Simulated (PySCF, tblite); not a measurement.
# C₅H₁₅ClGeSi: geometry, infrared bands and NMR shifts

Aim: predict the infrared bands and NMR shifts of C₅H₁₅ClGeSi (`[CH3][GeH2][Si](C)(C)CCCl`).

Computed with tblite 0.8.0 and PySCF 2.14.0, with density-fitted response routines of our own, on a single molecule in the gas phase. Atoms are numbered from 0 throughout.

## 1. Starting geometry

23 atoms, charge 0, multiplicity 1; geometry from: force field or distance geometry start.

Bonds of the start (Å): C0–Ge1 1.92, Ge1–Si2 2.30, Si2–C3 1.85, Si2–C4 1.85, Si2–C5 1.85, C5–C6 1.50, C6–Cl7 1.79, C0–H8 1.11, C0–H9 1.10, C0–H10 1.12, Ge1–H11 1.57, Ge1–H12 1.58, C3–H13 1.12, C3–H14 1.12, C3–H15 1.10, C4–H16 1.11, C4–H17 1.12, C4–H18 1.10, C5–H19 1.11, C5–H20 1.13, C6–H21 1.11, C6–H22 1.13.

## 2. Relaxing the molecule with GFN2-xTB

What the job is given:

```
{"job": {"kind": "relax", "xc": "GFN2-xTB", "basis": "xTB"}, "charge": 0, "multiplicity": 1}
C      2.552200    -0.002200    -1.324700
Ge     1.829600    -0.149300     0.443400
Si    -0.452700    -0.436100     0.525100
C     -1.019600     0.293500     2.133400
C     -0.747100    -2.261200     0.390800
C     -1.373300     0.385500    -0.855000
C     -1.056200     1.840000    -1.043500
Cl    -2.031400     2.448100    -2.415700
H      3.193600    -0.885700    -1.509500
H      1.712900     0.116000    -2.027900
H      3.255600     0.870200    -1.329700
H      2.267500     1.024400     1.382300
H      2.439300    -1.455000     1.095200
H     -0.688000     1.366300     2.078600
H     -0.462300    -0.116900     3.016000
H     -2.109300     0.312900     2.293300
H     -0.112100    -2.795100     1.130400
H     -0.363200    -2.562300    -0.614800
H     -1.812500    -2.540000     0.454400
H     -1.359500    -0.187000    -1.810800
H     -2.458100     0.356400    -0.537000
H     -1.244800     2.465600    -0.145200
H      0.034700     1.938900    -1.319000
```

Started as:

```sh
$ OMP_NUM_THREADS=1 python probes_run.py task.json out
```

This one command runs all jobs of the session in turn.

Output:

```text
step      E/eV     max force
  0    -721.47835    2.367
  1    -721.76977    0.983
  2    -721.86878    0.588
  3    -721.92799    0.567
  4    -721.98045    0.564
  5    -722.00740    0.448
  6    -722.02908    0.449
  7    -722.04869    0.436
  8    -722.06862    0.394
  9    -722.08202    0.350
 10    -722.08957    0.183
 11    -722.09343    0.111
 12    -722.09587    0.143
 13    -722.09819    0.175
 14    -722.10040    0.120
 15    -722.10248    0.112
 16    -722.10493    0.137
 17    -722.10825    0.179
 18    -722.11203    0.197
 19    -722.11514    0.123
 20    -722.11718    0.120
 21    -722.11894    0.153
 22    -722.12146    0.173
 23    -722.12493    0.204
 24    -722.12841    0.153
 25    -722.13106    0.109
 26    -722.13326    0.127
 27    -722.13566    0.128
 28    -722.13823    0.136
 29    -722.14013    0.101
 30    -722.14126    0.082
 31    -722.14217    0.083
 32    -722.14323    0.100
 33    -722.14435    0.075
 34    -722.14523    0.058
 35    -722.14582    0.047
 36    -722.14632    0.069
 37    -722.14691    0.079
 38    -722.14755    0.064
 39    -722.14810    0.044
 40    -722.14847    0.039
 41    -722.14877    0.040
 42    -722.14914    0.053
 43    -722.14970    0.066
 44    -722.15054    0.075
 45    -722.15166    0.086
 46    -722.15294    0.084
 47    -722.15413    0.113
 48    -722.15508    0.094
 49    -722.15574    0.056
 50    -722.15622    0.053
 51    -722.15666    0.075
 52    -722.15719    0.102
 53    -722.15782    0.095
 54    -722.15844    0.061
 55    -722.15893    0.055
 56    -722.15933    0.042
 57    -722.15975    0.056
 58    -722.16031    0.055
 59    -722.16110    0.098
 60    -722.16223    0.137
 61    -722.16360    0.129
 62    -722.16485    0.092
 63    -722.16572    0.083
 64    -722.16643    0.085
 65    -722.16736    0.131
 66    -722.16861    0.143
 67    -722.16963    0.085
 68    -722.16998    0.072
 69    -722.17066    0.043
 70    -722.17096    0.047
 71    -722.17152    0.059
 72    -722.17220    0.061
 73    -722.17299    0.051
 74    -722.17366    0.058
 75    -722.17432    0.053
 76    -722.17517    0.077
 77    -722.17625    0.082
 78    -722.17717    0.056
 79    -722.17772    0.045
 80    -722.17798    0.064
 81    -722.17849    0.049
 82    -722.17907    0.064
 83    -722.18000    0.090
 84    -722.18077    0.083
 85    -722.18158    0.063
 86    -722.18248    0.079
 87    -722.18367    0.089
 88    -722.18522    0.087
 89    -722.18690    0.076
 90    -722.18823    0.109
 91    -722.17002    0.600
 92    -722.18958    0.057
 93    -722.18999    0.037
 94    -722.19063    0.035
 95    -722.19087    0.035
 96    -722.19136    0.043
 97    -722.19164    0.051
 98    -722.19202    0.045
 99    -722.19248    0.039
100    -722.19300    0.039
101    -722.19340    0.046
102    -722.19367    0.041
103    -722.19390    0.040
104    -722.19421    0.034
105    -722.19468    0.051
106    -722.19531    0.072
107    -722.19593    0.065
108    -722.19632    0.036
109    -722.19652    0.029
110    -722.19667    0.028
111    -722.19683    0.033
112    -722.19700    0.032
113    -722.19716    0.030
114    -722.19734    0.029
115    -722.19755    0.030
116    -722.19779    0.035
117    -722.19798    0.032
118    -722.19809    0.030
119    -722.19813    0.013
120    -722.19816    0.010
121    -722.19818    0.010
```

Step by step: (not every step is listed)

```tsv
step	energy from step 0 (eV)	largest force (eV/Å)
0	0.0000	2.3674
1	-0.2914	0.9834
2	-0.3904	0.5876
3	-0.4496	0.5672
4	-0.5021	0.5645
5	-0.5290	0.4476
6	-0.5507	0.4485
7	-0.5703	0.4363
8	-0.5903	0.3940
18	-0.6337	0.1968
28	-0.6599	0.1360
38	-0.6692	0.0642
48	-0.6767	0.0938
58	-0.6820	0.0552
68	-0.6916	0.0723
78	-0.6988	0.0563
88	-0.7069	0.0867
98	-0.7137	0.0448
108	-0.7180	0.0363
116	-0.7194	0.0353
117	-0.7196	0.0321
118	-0.7197	0.0298
119	-0.7198	0.0126
120	-0.7198	0.0105
121	-0.7198	0.0095
```

Distances of close pairs at the start and the end, largest changes first:

```tsv
bond	before (Å)	after (Å)	change (Å)
Ge1–H12	1.582	1.511	-0.071
Si2–C5	1.851	1.922	+0.071
Ge1–Si2	2.302	2.372	+0.070
C0–Ge1	1.916	1.975	+0.059
Si2–C4	1.854	1.906	+0.053
Si2–C3	1.855	1.907	+0.052
Ge1–H11	1.566	1.514	-0.052
C5–H20	1.131	1.090	-0.041
```

The next job starts from the end point, and lists it.

## 3. Vibrational analysis with GFN2-xTB

What the job is given:

```
{"job": {"kind": "ir", "xc": "GFN2-xTB", "basis": "xTB"}, "charge": 0, "multiplicity": 1}
C      2.568572    -0.064578    -1.457351
Ge     1.889564     0.000252     0.395769
Si    -0.430692    -0.451859     0.587401
C     -1.126430     0.243303     2.221486
C     -0.771151    -2.324805     0.485419
C     -1.317710     0.377705    -0.902074
C     -1.062961     1.863416    -0.935567
Cl    -1.719983     2.611511    -2.429759
H      2.426960    -1.056647    -1.878740
H      2.043329     0.644665    -2.092179
H      3.629043     0.169751    -1.497846
H      2.287504     1.347136     0.960106
H      2.757777    -0.937364     1.202010
H     -0.863570     1.290148     2.345564
H     -0.719077    -0.297396     3.070852
H     -2.208468     0.162043     2.267357
H     -0.269234    -2.847488     1.293934
H     -0.407402    -2.740493    -0.449867
H     -1.831193    -2.547923     0.555189
H     -0.948171    -0.068938    -1.826504
H     -2.391067     0.193221    -0.869584
H     -1.545967     2.374925    -0.104505
H      0.005575     2.086398    -0.931033
```

Output:

```text
mode    cm-1     km/mol
  1      26.9      1.17
  2      39.7      1.22
  3      68.9      0.99
  4      85.3      2.58
  5      90.5      0.84
  6     103.1      0.13
  7     109.3      0.65
  8     120.8      0.93
  9     135.6      0.04
 10     142.9      2.81
 11     160.9      1.86
 12     178.9      6.51
 13     231.0      2.82
 14     267.4     14.42
 15     330.9     15.83
 16     342.9     17.86
 17     568.6      0.13
 18     580.5     67.62
 19     618.1    171.40
 20     654.9     11.25
 21     703.1      6.86
 22     714.1     25.89
 23     730.9     10.79
 24     745.9      9.15
 25     780.5      0.49
 26     798.5    428.35
 27     806.9     61.36
 28     827.8     43.96
 29     832.0     63.59
 30     840.3    174.28
 31     876.3    221.79
 32     893.7     38.08
 33    1072.1     36.72
 34    1103.2      6.67
 35    1205.5      9.31
 36    1249.0      2.88
 37    1269.4     76.24
 38    1331.6      1.95
 39    1362.0     19.18
 40    1365.2      8.50
 41    1443.2      0.46
 42    1466.8      0.19
 43    1469.0      0.41
 44    1473.1      0.77
 45    1477.1      0.15
 46    1478.2      0.42
 47    1479.6      2.88
 48    1482.4      1.53
 49    1879.0    414.90
 50    1945.3    624.08
 51    2950.4     13.64
 52    2975.9     15.46
 53    2991.2     14.35
 54    2997.1     15.91
 55    3011.0     36.16
 56    3013.3     28.23
 57    3016.1     10.36
 58    3031.6     19.36
 59    3034.6     17.10
 60    3036.0     12.61
 61    3038.4      7.54
 62    3042.4     31.50
 63    3042.6     46.98
```

Which atoms move in the most intense modes:

```tsv
cm⁻¹	km/mol	atoms
580	67.6	C0 64 %, Ge1 19 %
618	171.4	H11 37 %, H12 36 %, H10 13 %
798	428.4	H10 31 %, C0 12 %, H8 11 %
840	174.3	H16 20 %, Si2 16 %, H14 15 %
876	221.8	H11 42 %, H12 41 %
1269	76.2	H21 25 %, H22 24 %, H19 17 %, C5 12 %
1879	414.9	H11 64 %, H12 35 %
1945	624.1	H12 64 %, H11 35 %
```

## 4. Nuclear shieldings: PBE0/pcSseg-1

The job, as its differences from that of step 3:

```diff
@@ -1,2 +1,2 @@
-{"job": {"kind": "ir", "xc": "GFN2-xTB", "basis": "xTB"}, "charge": 0, "multiplicity": 1}
+{"job": {"kind": "nmr", "xc": "PBE0", "basis": "pcSseg-1"}, "charge": 0, "multiplicity": 1}
 C      2.568572    -0.064578    -1.457351
```

With the program's defaults for keys left out, this is: GIAO PBE0/pcSseg-1 NMR shielding, non-relativistic, gas phase.

Output:

```text
coarse grid: 83128 points
cycle   1  E = -3025.1244071679  dE = -3.291e-01  |g| = 9.884e-01  |ddm| = 4.252e+00
cycle   2  E = -3025.0853815111  dE =  3.903e-02  |g| = 1.025e+00  |ddm| = 1.203e+00
cycle   3  E = -3025.2373434136  dE = -1.520e-01  |g| = 9.338e-02  |ddm| = 7.511e-01
cycle   4  E = -3025.2390778085  dE = -1.734e-03  |g| = 2.812e-02  |ddm| = 1.226e-01
cycle   5  E = -3025.2392824669  dE = -2.047e-04  |g| = 6.333e-03  |ddm| = 3.191e-02
cycle   6  E = -3025.2392927917  dE = -1.032e-05  |g| = 1.920e-03  |ddm| = 8.950e-03
cycle   7  E = -3025.2392936452  dE = -8.535e-07  |g| = 4.370e-04  |ddm| = 2.409e-03
final grid: 173336 points
cycle   8  E = -3025.2393182999  dE = -7.759e-08  |g| = 5.173e-04  |ddm| = 2.787e-03
cycle   9  E = -3025.2393182525  dE =  4.743e-08  |g| = 6.711e-04  |ddm| = 1.159e-03
cycle  10  E = -3025.2393183656  dE = -1.131e-07  |g| = 5.462e-05  |ddm| = 6.504e-04
cycle  11  E = -3025.2393183663  dE = -6.935e-10  |g| = 8.439e-06  |ddm| = 5.926e-05
converged SCF energy = -3025.2393183663

GIAO shielding tensors (ppm)
atom      isotropic    diamagn.    paramagn.     s11        s22        s33       span
  0 C      196.847     251.842     -54.995    193.183    197.873    199.485      6.302
  1 Ge    1597.680    2759.608   -1161.928   1530.076   1553.701   1709.264    179.188
  2 Si     360.098     881.557    -521.459    349.225    363.179    367.889     18.664
  3 C      188.620     254.438     -65.818    184.553    186.462    194.845     10.292
  4 C      187.761     254.253     -66.492    183.141    187.163    192.979      9.838
  5 C      160.286     256.555     -96.269    140.039    158.013    182.806     42.767
  6 C      137.280     246.687    -109.407    103.666    134.967    173.206     69.540
  7 Cl     807.392    1144.779    -337.387    586.038    751.055   1085.084    499.046
  8 H       31.570      31.444       0.126     26.178     28.977     39.555     13.377
  9 H       31.505      32.089      -0.584     25.051     30.479     38.985     13.933
 10 H       31.284      28.486       2.798     25.337     27.507     41.008     15.671
 11 H       28.189      31.752      -3.564     22.028     23.097     39.441     17.413
 12 H       28.247      31.457      -3.210     21.468     23.055     40.217     18.750
 13 H       31.517      32.320      -0.803     26.863     29.996     37.691     10.828
 14 H       31.549      30.779       0.770     26.849     28.878     38.918     12.069
 15 H       31.536      30.820       0.716     26.969     28.487     39.154     12.186
 16 H       31.541      30.947       0.594     26.829     28.869     38.925     12.096
 17 H       31.477      32.342      -0.865     26.641     29.802     37.988     11.346
 18 H       31.404      30.711       0.692     26.564     28.676     38.971     12.407
 19 H       30.523      34.115      -3.593     27.193     30.742     33.633      6.440
 20 H       30.350      32.676      -2.326     25.725     30.399     34.926      9.201
 21 H       28.109      30.195      -2.085     20.892     30.271     33.165     12.273
 22 H       28.162      31.415      -3.253     20.759     28.439     35.288     14.529
```

Run time: 1.8 min. Hardware: 1 thread of Arm Neoverse V1, shared host; peak memory 1.1 GiB.

Shifts follow as δ = σ(reference) − σ, with reference shieldings (ppm) from runs at the same level and on the same kind of geometry: 1H TMS 31.72, 13C TMS 186.9, 29Si TMS 349.2, 73Ge GeMe4 1331, 35Cl HCl 950. The references are single molecules in the gas phase. Atoms listed in one row are averaged.

```tsv
atoms	environment	σ (ppm)	δ (ppm)
C6	sp3 CH2 bonded to Cl	137.3	49.6
C5	sp3 CH2 bonded to Si	160.3	26.6
C3, C4	methyl carbon bonded to Si	188.2	-1.3
C0	methyl carbon bonded to Ge	196.8	-9.9
H21, H22	hydrogen on an sp3 CH2 bonded to Cl	28.14	3.58
H11, H12	hydrogen on a germanium bonded to C, Si	28.22	3.50
H19, H20	hydrogen on an sp3 CH2 bonded to Si	30.44	1.28
H8, H9, H10	hydrogen on a methyl carbon bonded to Ge	31.45	0.26
H13, H14, H15, H16, H17, H18	hydrogen on a methyl carbon bonded to Si	31.50	0.21
Ge1	germanium bonded to C, Si, 2 H	1598	-267
Si2	silicon bonded to 3 C, Ge	360.1	-10.9
Cl7	chlorine bonded to C	807	142
```

Charges from the same density, by scheme (e):

```tsv
atoms	Mulliken	IAO	Hirshfeld	ESP fit
C0	-0.54	-0.66	-0.20	-0.50
Ge1	-0.06	0.31	0.23	0.36
Si2	0.79	0.81	0.33	0.54
C3, C4	-0.60	-0.71	-0.21	-0.73
C5	-0.52	-0.53	-0.17	-0.07
C6	-0.23	-0.22	-0.03	-0.32
Cl7	-0.17	-0.13	-0.09	-0.17
```

Mayer bond orders: C0–Ge1 0.98, Ge1–Si2 0.90, Si2–C3 0.98, Si2–C4 0.99, Si2–C5 0.87, C5–C6 1.04, C6–Cl7 0.97.

## 5. Summary of results

| quantity | value |
| --- | --- |
| strongest single infrared mode (GFN2-xTB) | 1945 cm⁻¹, 624 km/mol |
| zero-point energy (GFN2-xTB) | 113.1 kcal/mol |
| 13C shifts against TMS (PBE0/pcSseg-1, means over atoms taken as alike) | 49.6, 26.6, -1.3, -9.9 ppm |
| 1H shifts against TMS (PBE0/pcSseg-1, means over atoms taken as alike) | 3.58, 3.50, 1.28, 0.26, 0.21 ppm |
| 73Ge shifts against GeMe4 (PBE0/pcSseg-1) | -267 ppm |
| 29Si shifts against TMS (PBE0/pcSseg-1) | -10.9 ppm |
| 35Cl shifts against HCl (PBE0/pcSseg-1) | 142 ppm |

**Reading.** Relaxing lowered the energy by 0.720 eV in 121 steps; the close pair that moved most is Ge1–H12, from 1.582 to 1.511 Å. No mode is imaginary among the 63: a minimum at this level. The strongest single mode, at 1945 cm⁻¹, moves mainly H12 and H11. Unscaled tight-binding wavenumbers are off by several per cent, some by more. Its intensities can rank the bands wrongly. The most deshielded hydrogen is H21, H22 (mean) (hydrogen on an sp3 CH2 bonded to Cl), at 3.58 ppm: its carbon carries Cl, which withdraws density. At PBE0/pcSseg-1: The largest span, 499 ppm, is at Cl7, where the paramagnetic term is -337 ppm. Spin-orbit coupling is left out, which matters for shieldings and couplings at and beside the heavy atoms.
